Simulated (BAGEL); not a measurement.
# A workflow on singlet Si2NH5F+

We compute the energy (singlet Si2NH5F+, HF/def2-SV(P)), then a single-point energy (doublet Si2NH5F, NEVPT2(3,3)/def2-SV(P)), then a single-point energy (doublet Si2NH5F, CASPT2(3,3)/def2-SV(P)) of FH5NSi2. 

The results are computed with BAGEL 1.2.2.

### 1 The system as given

The species is Si2NH5F+ (9 atoms), meant as a singlet with charge +1. As SMILES of the parent species, `F[SiH2]N[SiH2]`. The N3–H7 distance was set to 1.619 Å, away from the relaxed value. That shape belongs to the parent species and isn't relaxed for this state. At this shape a bond of the SMILES string is far longer than usual.

Bond lengths: F1–Si2 1.600 Å, Si2–N3 1.712 Å, N3–Si4 1.736 Å, Si2–H5 1.480 Å, Si2–H6 1.477 Å, Si4–H8 1.489 Å, Si4–H9 1.494 Å. Angles: F1–Si2–N3 112.4°, Si2–N3–Si4 128.4°, F1–Si2–H5 106.1°, F1–Si2–H6 106.9°, N3–Si2–H5 109.2°, N3–Si2–H6 108.5°, N3–Si4–H8 106.6°, N3–Si4–H9 109.5°, H5–Si2–H6 113.9°, H8–Si4–H9 111.0°. A long bond or contact: N3–H7 1.619 Å.

### 2 The energy at HF/def2-SV(P) (density fitting with svp-jkfit) (run 1)

File input.json:

```json
{ "bagel": [

{
  "title": "molecule",
  "basis": "def2-sv_p_.json",
  "df_basis": "svp-jkfit",
  "geometry": [
    { "atom": "F", "xyz": [ -3.76722572,  2.79559847, -1.29053932 ] },
    { "atom": "Si", "xyz": [ -0.95115585,  2.63440483, -0.20035632 ] },
    { "atom": "N", "xyz": [  0.04945413, -0.41750286,  0.18117938 ] },
    { "atom": "Si", "xyz": [ -0.36231719, -2.38697543,  2.77180493 ] },
    { "atom": "H", "xyz": [  0.68213444,  3.91091483, -2.07855512 ] },
    { "atom": "H", "xyz": [ -0.97912380,  3.87444311,  2.30107415 ] },
    { "atom": "H", "xyz": [  1.13459157, -1.78049995, -2.33286690 ] },
    { "atom": "H", "xyz": [ -0.87235427, -0.71721343,  4.97957196 ] },
    { "atom": "H", "xyz": [  1.97754170, -3.91217338,  3.17771810 ] }
  ]
},
{
  "title": "hf",
  "charge": 1
},
{
  "title": "print",
  "file": "orbitals.molden",
  "orbitals": true
}

]}
```

The basis set def2-SV(P) is read from a file made from the Basis Set Exchange's data (not shown).

Launch:

```
$ BAGEL_NUM_THREADS=1 BAGEL input.json > input.out
```

Log:

```text
* using 1 threads per process

  ===============================================================
  ===============================================================

  *** Geometry ***

  { "atom" : "F", "xyz" : [     -3.767226,      2.795598,     -1.290539 ] },
  { "atom" : "Si", "xyz" : [     -0.951156,      2.634405,     -0.200356 ] },
  { "atom" : "N", "xyz" : [      0.049454,     -0.417503,      0.181179 ] },
[... 5 lines of this table left out ...]
  { "atom" : "H", "xyz" : [      1.977542,     -3.912173,      3.177718 ] },

  Number of auxiliary basis functions:      500

  Since a DF basis is specified, we compute 2- and 3-index integrals:
    o Being stored without compression. Storage requirement is 0.022 GB

  Number of basis functions:       74
  Number of electrons      :       49

    * METHOD: MOLECULE                             0.23

  *** RHF ***

  === Nuclear Repulsion ===
   214.3583819699

      * DIIS with orbital gradients will be used.

  === RHF iteration (def2-sv_p_.json) ===
      0       -733.78607176          0.02102660           0.08
      1       -733.92273158          0.01513017           0.07
      2       -734.01330720          0.00210473           0.07
[... 11 lines of this table left out ...]
     14       -734.01605915          0.00000001           0.07
    * SCF iteration converged.

    * Permanent dipole moment:
           (   -1.195473,     2.964910,    -1.121928) a.u.

    * METHOD: HF                                   1.28

    * METHOD: PRINT                                0.01

  ===============================================================
```

Run time: 1.7 s. Hardware: 1 thread of Arm Neoverse V1, shared host; peak memory 0.15 GiB.

### 3 Doublet neutral Si2NH5F: a single-point energy at NEVPT2(3,3)/def2-SV(P) (density fitting with svp-jkfit) (run 2)

File job.json:

```json
{ "bagel": [

{
  "title": "molecule",
  "basis": "def2-sv_p_.json",
  "df_basis": "svp-jkfit",
  "geometry": [
    { "atom": "F", "xyz": [    -3.76722572,     2.79559847,    -1.29053932 ] },
    { "atom": "Si", "xyz": [    -0.95115585,     2.63440483,    -0.20035632 ] },
    { "atom": "N", "xyz": [     0.04945413,    -0.41750286,     0.18117938 ] },
    { "atom": "Si", "xyz": [    -0.36231719,    -2.38697543,     2.77180493 ] },
    { "atom": "H", "xyz": [     0.68213444,     3.91091483,    -2.07855512 ] },
    { "atom": "H", "xyz": [    -0.97912380,     3.87444311,     2.30107415 ] },
    { "atom": "H", "xyz": [     1.13459157,    -1.78049995,    -2.33286690 ] },
    { "atom": "H", "xyz": [    -0.87235427,    -0.71721343,     4.97957196 ] },
    { "atom": "H", "xyz": [     1.97754170,    -3.91217338,     3.17771810 ] }
  ]
},

{ "title": "hf", "charge": 1 },

{ "title": "casscf", "nstate": 1, "nact": 3, "nclosed": 23, "nspin": 1, "active": [20, 25, 26], "maxiter": 200, "natocc": true },

{
  "title": "nevpt2",
  "nstate": 1,
  "nact": 3,
  "nclosed": 23,
  "nspin": 1,
  "active": [20, 25, 26],
  "maxiter": 200,
  "natocc": true,
  "ncore": 12
},

{ "title": "print", "file": "orbitals.molden", "orbitals": true }

]}
```

The basis set def2-SV(P) is read from a file made from the Basis Set Exchange's data (not shown).

Launch:

```
$ BAGEL_NUM_THREADS=1 BAGEL job.json > job.out
```

Log:

```text
* using 1 threads per process

  ===============================================================
  ===============================================================

  *** Geometry ***

  { "atom" : "F", "xyz" : [     -3.767226,      2.795598,     -1.290539 ] },
  { "atom" : "Si", "xyz" : [     -0.951156,      2.634405,     -0.200356 ] },
  { "atom" : "N", "xyz" : [      0.049454,     -0.417503,      0.181179 ] },
[... 5 lines of this table left out ...]
  { "atom" : "H", "xyz" : [      1.977542,     -3.912173,      3.177718 ] },

[... 23 lines left out ...]
    * SCF iteration converged.
[... 1 line left out ...]
    * Permanent dipole moment:
[... 28 lines left out ...]
    * Second-order optimization converged. *
[... 11 lines left out ...]
     * ci vector, state   0, <S^2> = 0.7500
[... 3 lines left out ...]
    * METHOD: CASSCF                               5.47

    * freezing 12 orbitals

  === DF-NEVPT2 calculation ===

    * 3-index integral transformation done
    * assembly done

      NEVPT2 correlation energy:   -0.4742890539      0.13

          (+0)     -0.3819206969
          (+0)'    -0.0253212579
          (+1)     -0.0151299903
          (+1)'    -0.0006576868
          (+2)     -0.0005281931
          (-1)     -0.0468821910
          (-1)'    -0.0006414250
          (-2)     -0.0032076128

      NEVPT2 total energy:       -734.8143895473

    * METHOD: NEVPT2                               0.27

    * METHOD: PRINT                                0.01

  ===============================================================
```

Run time: 7.5 s. Hardware: 1 thread of Arm Neoverse V1, shared host; peak memory 0.15 GiB.

### 4 Doublet neutral Si2NH5F: the energy at CASPT2(3,3)/def2-SV(P) (density fitting with svp-jkfit) (run 3)

Edit job.json of step 3 so:

```diff
@@ -6,2 +6,3 @@
   "df_basis": "svp-jkfit",
+  "angstrom": false,
   "geometry": [
@@ -23,15 +24,5 @@
 
-{
-  "title": "nevpt2",
-  "nstate": 1,
-  "nact": 3,
-  "nclosed": 23,
-  "nspin": 1,
-  "active": [20, 25, 26],
-  "maxiter": 200,
-  "natocc": true,
-  "ncore": 12
-},
+{ "title": "print", "file": "orbitals.molden", "orbitals": true },
 
-{ "title": "print", "file": "orbitals.molden", "orbitals": true }
+{ "title": "smith", "method": "caspt2", "ms": true, "xms": true, "sssr": true, "shift": 0.2, "shift_imag": true, "ncore": 12 }
```

The basis set def2-SV(P) is read from a file made from the Basis Set Exchange's data (not shown).

Launch:

```
$ BAGEL_NUM_THREADS=1 BAGEL job.json > job.out
```

Log:

```text
* using 1 threads per process

  ===============================================================
  ===============================================================

  *** Geometry ***

  { "atom" : "F", "xyz" : [     -3.767226,      2.795598,     -1.290539 ] },
  { "atom" : "Si", "xyz" : [     -0.951156,      2.634405,     -0.200356 ] },
  { "atom" : "N", "xyz" : [      0.049454,     -0.417503,      0.181179 ] },
[... 5 lines of this table left out ...]
  { "atom" : "H", "xyz" : [      1.977542,     -3.912173,      3.177718 ] },

[... 25 lines left out ...]
    * Permanent dipole moment:
[... 40 lines left out ...]
     * ci vector, state   0, <S^2> = 0.7500
[... 21 lines left out ...]
       #      aibj      arbs      arbi      airj      risj      airs      arst      rist         Etot      error   time
[... 9 lines left out ...]
      ------------------------------------------------------------------------------------------------------------------

    * CASPT2 energy : state  0     -734.8196725746
        w/o shift correction       -734.8171241195
        reference weight              0.8668984734

    * METHOD: SMITH                                0.58

  ===============================================================
```

It took 7.8 s on 1 thread of Arm Neoverse V1, shared host; peak memory 0.15 GiB.

### 5 Outcome

| quantity | value |
| --- | --- |
| run 1, HF/def2-SV(P): total energy | -734.01606 Eh |
| run 1, HF/def2-SV(P): HOMO energy | -17.05 eV |
| run 1, HF/def2-SV(P): LUMO energy | -6.64 eV |
| run 1, HF/def2-SV(P): HOMO–LUMO gap | 10.42 eV |
| doublet neutral Si2NH5F, run 2: total energy | -734.81439 Eh |
| doublet neutral Si2NH5F, run 3: total energy | -734.81967 Eh |
